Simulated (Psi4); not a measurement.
# CSe (SMILES [C][Se]) at TPSS/aug-cc-pVTZ (sweep point 11)

What is the vertical singlet–triplet gap of CSe at TPSS/aug-cc-pVTZ (sweep point 11)? 

Program for the calculation: Psi4 1.11.

### Step 1. The molecule

The species is CSe (2 atoms), meant as a singlet with charge 0. SMILES: `[C][Se]`. Geometry: relaxed at PBE0-D4/def2-TZVP.

Bond lengths: C1–Se2 1.671 Å.

### Step 2. A single-point energy at TPSS/aug-cc-pVTZ (sweep point 11)

File calc.py:

```python
import psi4

psi4.set_memory('1600 MB')
psi4.set_num_threads(1)
psi4.set_output_file('psi4.out', False)

mol = psi4.geometry("""
0 1
C      0.000000     0.000000    -0.008520
Se     0.000000     0.000000     1.662780
units angstrom
symmetry c1
""")

psi4.set_options({
    'basis': 'aug-cc-pVTZ',
    'puream': True,
    'scf_type': 'pk',
    'dft_radial_points': 99,
    'dft_spherical_points': 590,
})

energy_value, wavefunction = psi4.energy("TPSS", return_wfn=True)
print('E =', round(energy_value, 9))
for k, v in sorted(psi4.core.scalar_variables().items()):
    print(f'{k:45s} {v:18.10f}')
```

Run with:

```
$ python calc.py
```

psi4.out:

```text
[...]
  Running in c1 symmetry.
[...]
  Nuclear repulsion =   64.591725588870943
[...]
  Multiplicity = 1
[...]
  Nalpha       = 20
  Nbeta        = 20
[...]
    Number of basis functions: 105
[...]
   @RKS iter   1: -2438.98833168472356   -1.95184e+00   1.58641e-02 ADIIS/DIIS
[...]
   @RKS iter   9: -2439.55592212558122   -1.24788e-07   3.07866e-07 DIIS
[...]
    Orbital Energies [Eh]
    ---------------------
    Doubly Occupied:
       1A   -452.849987     2A    -57.594037     3A    -51.663719
       4A    -51.663719     5A    -51.662660     6A    -10.090439
       7A     -7.656205     8A     -5.612013     9A     -5.612013
      10A     -5.610040    11A     -2.018470    12A     -2.018040
      13A     -2.018040    14A     -2.016907    15A     -2.016907
      16A     -0.741903    17A     -0.479451    18A     -0.304973
      19A     -0.304973    20A     -0.268161
[...]
  @RKS Final Energy: -2439.55592212558122
   => Energetics <=
    Nuclear Repulsion Energy =             64.5917255888709434
    One-Electron Energy =               -3521.3138720493475375
    Two-Electron Energy =                1109.5138291939911142
    DFT Exchange-Correlation Energy =     -92.3476048590954974
    Empirical Dispersion Energy =           0.0000000000000000
    VV10 Nonlocal Energy =                  0.0000000000000000
    Total Energy =                      -2439.5559221255812190
[...]
 Multipole Moments:
 ------------------------------------------------------------------------------------
     Multipole            Electronic (a.u.)      Nuclear  (a.u.)        Total (a.u.)
 ------------------------------------------------------------------------------------
 L = 1.  Multiply by 2.5417464519 to convert [e a0] to [Debye]
 Dipole X            :         -0.0000000            0.0000000           -0.0000000
 Dipole Y            :          0.0000000            0.0000000            0.0000000
 Dipole Z            :          3.2859660           -2.4567471            0.8292189
 Magnitude           :                                                    0.8292189
[...]
```

On the terminal:

```text
E = -2439.555922126
CURRENT ENERGY                                  -2439.5559221256
CURRENT REFERENCE ENERGY                        -2439.5559221256
DD SOLVATION ENERGY                                 0.0000000000
DFT FUNCTIONAL TOTAL ENERGY                     -2439.5559221256
DFT TOTAL ENERGY                                -2439.5559221256
DFT VV10 ENERGY                                     0.0000000000
DFT XC ENERGY                                     -92.3476048591
GRID ELECTRONS ALPHA                               19.9999999754
GRID ELECTRONS BETA                                19.9999999754
GRID ELECTRONS TOTAL                               39.9999999507
NUCLEAR REPULSION ENERGY                           64.5917255889
ONE-ELECTRON ENERGY                             -3521.3138720493
PCM POLARIZATION ENERGY                             0.0000000000
PE ENERGY                                           0.0000000000
SCF ITERATION ENERGY                            -2439.5559221256
SCF ITERATIONS                                      9.0000000000
SCF TOTAL ENERGY                                -2439.5559221256
TWO-ELECTRON ENERGY                              1109.5138291940
XC GRID RADIAL POINTS                              99.0000000000
XC GRID SPHERICAL POINTS                          590.0000000000
XC GRID TOTAL POINTS                           114139.0000000000
```

It took 41 s on 1 thread of Intel Xeon at 2.70GHz, shared host; peak memory 1.5 GiB.

### Step 3. The triplet

File run.py:

```python
import psi4

psi4.set_memory(1600000000)
psi4.set_num_threads(1)
psi4.core.set_output_file('run.log', False)

m = psi4.geometry("""
0 3
C      0.000000     0.000000    -0.008520
Se     0.000000     0.000000     1.662780
symmetry c1
""")

options = {'basis': 'aug-cc-pVTZ', 'reference': 'uks', 'puream': True, 'scf_type': 'pk', 'dft_radial_points': 99, 'dft_spherical_points': 590, 'maxiter': 100}
psi4.set_options(options)

E = psi4.energy('TPSS', molecule=m)
print(f'total energy {E:.8f} hartree = {E * 27.211386:.5f} eV')
```

Run with:

```
$ python run.py
```

run.log:

```text
[...]
  Running in c1 symmetry.
[...]
  Nuclear repulsion =   64.591725588870943
[...]
  Multiplicity = 3
[...]
  Nalpha       = 21
  Nbeta        = 19
[...]
    Number of basis functions: 105
[...]
   @UKS iter   1: -2438.87267391703335   -1.83619e+00   1.59652e-02 ADIIS/DIIS
[...]
   @UKS iter  11: -2439.45185580165708   -9.23865e-09   1.54514e-07 DIIS
[...]
   @S^2 Observed:                2.031047950E+00
[...]
    Orbital Energies [Eh]
    ---------------------
    Alpha Occupied:
       1A   -452.846179     2A    -57.588456     3A    -51.659470
       4A    -51.658535     5A    -51.656424     6A    -10.105481
       7A     -7.650768     8A     -5.610971     9A     -5.607101
      10A     -5.599728    11A     -2.018704    12A     -2.016438
      13A     -2.011117    14A     -2.007845    15A     -2.006925
      16A     -0.746083    17A     -0.506168    18A     -0.336493
      19A     -0.313657    20A     -0.309083    21A     -0.158786
    Alpha Virtual:
      22A     -0.145634    23A     -0.000882    24A      0.006714
      25A      0.032608    26A      0.033568    27A      0.045559
[...]
  @UKS Final Energy: -2439.45185580165708
   => Energetics <=
    Nuclear Repulsion Energy =             64.5917255888709434
    One-Electron Energy =               -3521.3433718645892441
    Two-Electron Energy =                1109.6867096465057330
    DFT Exchange-Correlation Energy =     -92.3869191724442089
    Empirical Dispersion Energy =           0.0000000000000000
    VV10 Nonlocal Energy =                  0.0000000000000000
    Total Energy =                      -2439.4518558016570751
[...]
 Multipole Moments:
 ------------------------------------------------------------------------------------
     Multipole            Electronic (a.u.)      Nuclear  (a.u.)        Total (a.u.)
 ------------------------------------------------------------------------------------
 L = 1.  Multiply by 2.5417464519 to convert [e a0] to [Debye]
 Dipole X            :         -0.0000000            0.0000000           -0.0000000
 Dipole Y            :         -0.0000000            0.0000000           -0.0000000
 Dipole Z            :          2.6090627           -2.4567471            0.1523155
 Magnitude           :                                                    0.1523155
[...]
```

Standard output:

```text
total energy -2439.45185580 hartree = -66380.86608 eV
```

Wall time 58 s (1 thread of Intel Xeon at 2.70GHz, shared host); peak memory 1.5 GiB.

### Step 4. Outcome

At TPSS/aug-cc-pVTZ (sweep point 11):

| quantity | value |
| --- | --- |
| singlet: total energy | -2439.55592 Eh |
| singlet: dipole moment | 2.11 D |
| singlet: HOMO energy | -7.30 eV |
| singlet: LUMO energy | -3.41 eV |
| singlet: HOMO–LUMO gap | 3.89 eV |
| triplet: total energy | -2439.45186 Eh |
| triplet: dipole moment | 0.39 D |
| triplet: HOMO energy (highest over α and β) | -4.32 eV |
| triplet: ⟨S²⟩ | 2.031 |
| vertical energy of the triplet above the singlet | 2.832 eV |

What this shows: At this shape the triplet lies 2.83 eV (273 kJ/mol) above the singlet.
